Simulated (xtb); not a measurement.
# triplet CH4BClFN: GFN2-xTB (GBSA acetonitrile)

Wanted: a structure relaxation of triplet CH4BClFN. 

The calculation is run with xtb 6.7.1.

6 further runs of the same task are left out: 6 set aside as unsound or not needed.

### 1 The system as given

CH4BClFN has 9 atoms, charge 0, and is taken as a triplet. SMILES of the parent species: `CNB(F)Cl`. The shape was relaxed beforehand at GFN2-xTB. This is one conformer, not always the lowest. The run starts from this shape.

Bond lengths: C1–N2 1.449 Å, N2–B3 1.382 Å, B3–F4 1.336 Å, B3–Cl5 1.731 Å, C1–H6 1.091 Å, C1–H7 1.087 Å, C1–H8 1.091 Å, N2–H9 1.010 Å. Some angles: C1–N2–B3 128.3°, N2–B3–F4 118.8°, N2–B3–Cl5 122.9°, F4–B3–Cl5 118.3°, C1–N2–H9 113.4°, B3–N2–H9 118.3°, N2–C1–H6 110.4°, N2–C1–H7 108.9°, N2–C1–H8 110.3°, H6–C1–H7 109.1°.

### 2 A geometry optimisation at GFN2-xTB (GBSA acetonitrile)

Input file xtb.inp:

```
$chrg 0
$spin 2
$end
```

Input file mol.xyz:

```xyz
9
start
C     -1.14581    -0.20535     0.01558
N      0.23478    -0.20346     0.45501
B      1.33972     0.31360    -0.19424
F      2.53524     0.21603     0.39342
Cl     1.24680     1.08463    -1.74132
H     -1.76604     0.36548     0.70858
H     -1.20209     0.24924    -0.97053
H     -1.52408    -1.22738    -0.03954
H      0.36986    -0.63918     1.35594
```

Launch:

```console
$ xtb mol.xyz -I xtb.inp --opt vtight --norestart --json --gbsa acetonitrile --gfn2 | tee xtb.out
```

The program printed:

```text
* xtb version 6.7.1
[...]
      * Solvation model:               GBSA
        Solvent                        acetonitrile
[...]
        Solvent mass                       4.1050E+01 g/mol
[...]
          :  # basis functions                  30          :
[...]
          :  # electrons                        30          :
[...]
          :  Hamiltonian                  GFN2-xTB          :
[...]
          :  net charge                          0          :
          :  unpaired electrons                  2          :
[...]
   *** convergence criteria satisfied after 19 iterations ***
[...]
   *** GEOMETRY OPTIMIZATION CONVERGED AFTER 45 ITERATIONS ***
[...]
   *** convergence criteria satisfied after 3 iterations ***
[...]
         ::                     SUMMARY                     ::
         :::::::::::::::::::::::::::::::::::::::::::::::::::::
         :: total energy             -17.570083932009 Eh    ::
         :: total w/o Gsasa/hb       -17.564337840855 Eh    ::
         :: gradient norm              0.000072357230 Eh/a0 ::
         :: HOMO-LUMO gap              5.796558591946 eV    ::
         ::.................................................::
         :: SCC energy               -17.671387442468 Eh    ::
         :: -> isotropic ES            0.060297836301 Eh    ::
         :: -> anisotropic ES         -0.004565130090 Eh    ::
         :: -> anisotropic XC          0.003226641579 Eh    ::
         :: -> dispersion             -0.004390364296 Eh    ::
         :: -> Gsolv                  -0.016891923908 Eh    ::
         ::    -> Gelec               -0.011145832754 Eh    ::
         ::    -> Gsasa               -0.006110475997 Eh    ::
         ::    -> Ghb                 -0.001682890510 Eh    ::
         ::    -> Gshift               0.002047275352 Eh    ::
[...]
        16        1.0000           -0.2873724              -7.8198 (HOMO)
        17                         -0.0743528              -2.0232 (LUMO)
[...]
     #   Z          covCN         q      C6AA      α(0)
     1   6 C        3.682    -0.069    22.051     6.725
     2   7 N        2.689    -0.159    24.431     7.341
     3   5 B        2.345     0.328    23.618     9.293
     4   9 F        0.725    -0.371    13.167     4.285
     5  17 Cl       0.873    -0.276   107.913    15.892
     6   1 H        0.924     0.114     1.666     2.019
     7   1 H        0.925     0.098     1.804     2.100
     8   1 H        0.923     0.128     1.550     1.947
     9   1 H        0.860     0.207     1.069     1.620
[...]
     #   Z sym  total        # sym  WBO       # sym  WBO       # sym  WBO
 ---------------------------------------------------------------------------
     1   6 C    3.959 --     2 N    1.114     7 H    0.976     6 H    0.921
                             8 H    0.905
     2   7 N    3.332 --     1 C    1.114     3 B    0.928     9 H    0.921
                             5 Cl   0.289
     3   5 B    2.521 --     4 F    0.956     2 N    0.928     5 Cl   0.599
     4   9 F    1.013 --     3 B    0.956
     5  17 Cl   1.008 --     3 B    0.599     2 N    0.289
     6   1 H    0.985 --     1 C    0.921
     7   1 H    0.990 --     1 C    0.976
     8   1 H    0.980 --     1 C    0.905
     9   1 H    0.957 --     2 N    0.921
 ---------------------------------------------------------------------------
[...]
molecular dipole:
                 x           y           z       tot (Debye)
 q only:       -2.355      -0.912       0.397
   full:       -2.138      -0.569       0.724       5.917
molecular quadrupole (traceless):
[...]
          | TOTAL ENERGY              -17.570083932009 Eh   |
          | GRADIENT NORM               0.000072357230 Eh/α |
          | HOMO-LUMO GAP               5.796558591946 eV   |
           -------------------------------------------------
[...]
```

Standard error:

```text
normal termination of xtb
```

It also wrote xtbopt.xyz:

```text
9
 energy: -17.570083932009 gnorm: 0.000072357230 xtb: 6.7.1
C           -1.14653274352819       -0.32599310039995       -0.02186731973761
N            0.21526198498647       -0.17807193939390        0.33110585611552
B            1.37699684608882       -0.08825130319844       -0.59587750884535
F            2.57075231603730       -0.33056684686347        0.05617019541746
Cl           1.25177925179220        1.87660429850616       -0.78576508755124
H           -1.71649950970353        0.59270373185889        0.16340080327191
H           -1.22824019041018       -0.60900045620495       -1.06918846832012
H           -1.59896419718722       -1.10060717556711        0.61142083094560
H            0.36382624192430        0.11679279126282        1.29350069870390
```

It took 0.14 s on 1 thread of AMD EPYC 9R45 (Zen 5), shared host.

Step by step:

| step | energy from the first frame kept (eV) |
| --- | --- |
| 0 | 0.0000 |
| 2 | -0.7524 |
| 4 | -0.5754 |
| 6 | -0.9798 |
| 8 | -1.6451 |
| 10 | -1.8570 |
| 12 | -1.9116 |
| 14 | -1.9649 |
| 16 | -2.0331 |
| 18 | -2.0925 |
| 20 | -2.1359 |
| 22 | -2.1529 |
| 24 | -2.1590 |
| 26 | -2.1608 |
| 28 | -2.1628 |
| 30 | -2.1661 |
| 32 | -2.1694 |
| 34 | -2.1638 |
| 36 | -2.1728 |
| 38 | -2.1742 |
| 40 | -2.1747 |
| 42 | -2.1749 |
| 44 | -2.1749 |

After the run. Bond lengths: C1–N2 1.415 Å, N2–B3 1.489 Å, B3–F4 1.382 Å, B3–Cl5 1.978 Å, C1–H6 1.097 Å, C1–H7 1.088 Å, C1–H8 1.098 Å, N2–H9 1.017 Å. Some angles: C1–N2–B3 127.0°, N2–B3–F4 111.7°, N2–B3–Cl5 94.0°, F4–B3–Cl5 105.9°, C1–N2–H9 114.0°, B3–N2–H9 117.2°, N2–C1–H6 111.7°, N2–C1–H7 109.9°, N2–C1–H8 109.1°, H6–C1–H7 110.0°.

### 3 Outcome

At GFN2-xTB (GBSA acetonitrile):

| quantity | value |
| --- | --- |
| total energy at the end | -17.57008 Eh |
| dipole moment | 5.92 D |
| HOMO energy (partly filled) | -7.82 eV |
| LUMO energy | -2.02 eV |
| dispersion energy | -11.53 kJ/mol |
| solvent term in the energy | -44.3 kJ/mol |
| mean polarisability (D4 model) | 51.2 bohr³ |

What this shows: At the final geometry: Bond lengths: C1–N2 1.415 Å, N2–B3 1.489 Å, B3–F4 1.382 Å, B3–Cl5 1.978 Å, C1–H6 1.097 Å, C1–H7 1.088 Å, C1–H8 1.098 Å, N2–H9 1.017 Å. Some angles: C1–N2–B3 127.0°, N2–B3–F4 111.7°, N2–B3–Cl5 94.0°, F4–B3–Cl5 105.9°, C1–N2–H9 114.0°, B3–N2–H9 117.2°, N2–C1–H6 111.7°, N2–C1–H7 109.9°, N2–C1–H8 109.1°, H6–C1–H7 110.0°. The optimisation took 45 steps and changed the energy by -2.175 eV. Mulliken charges run from -0.37 on F4 to +0.33 on B3.
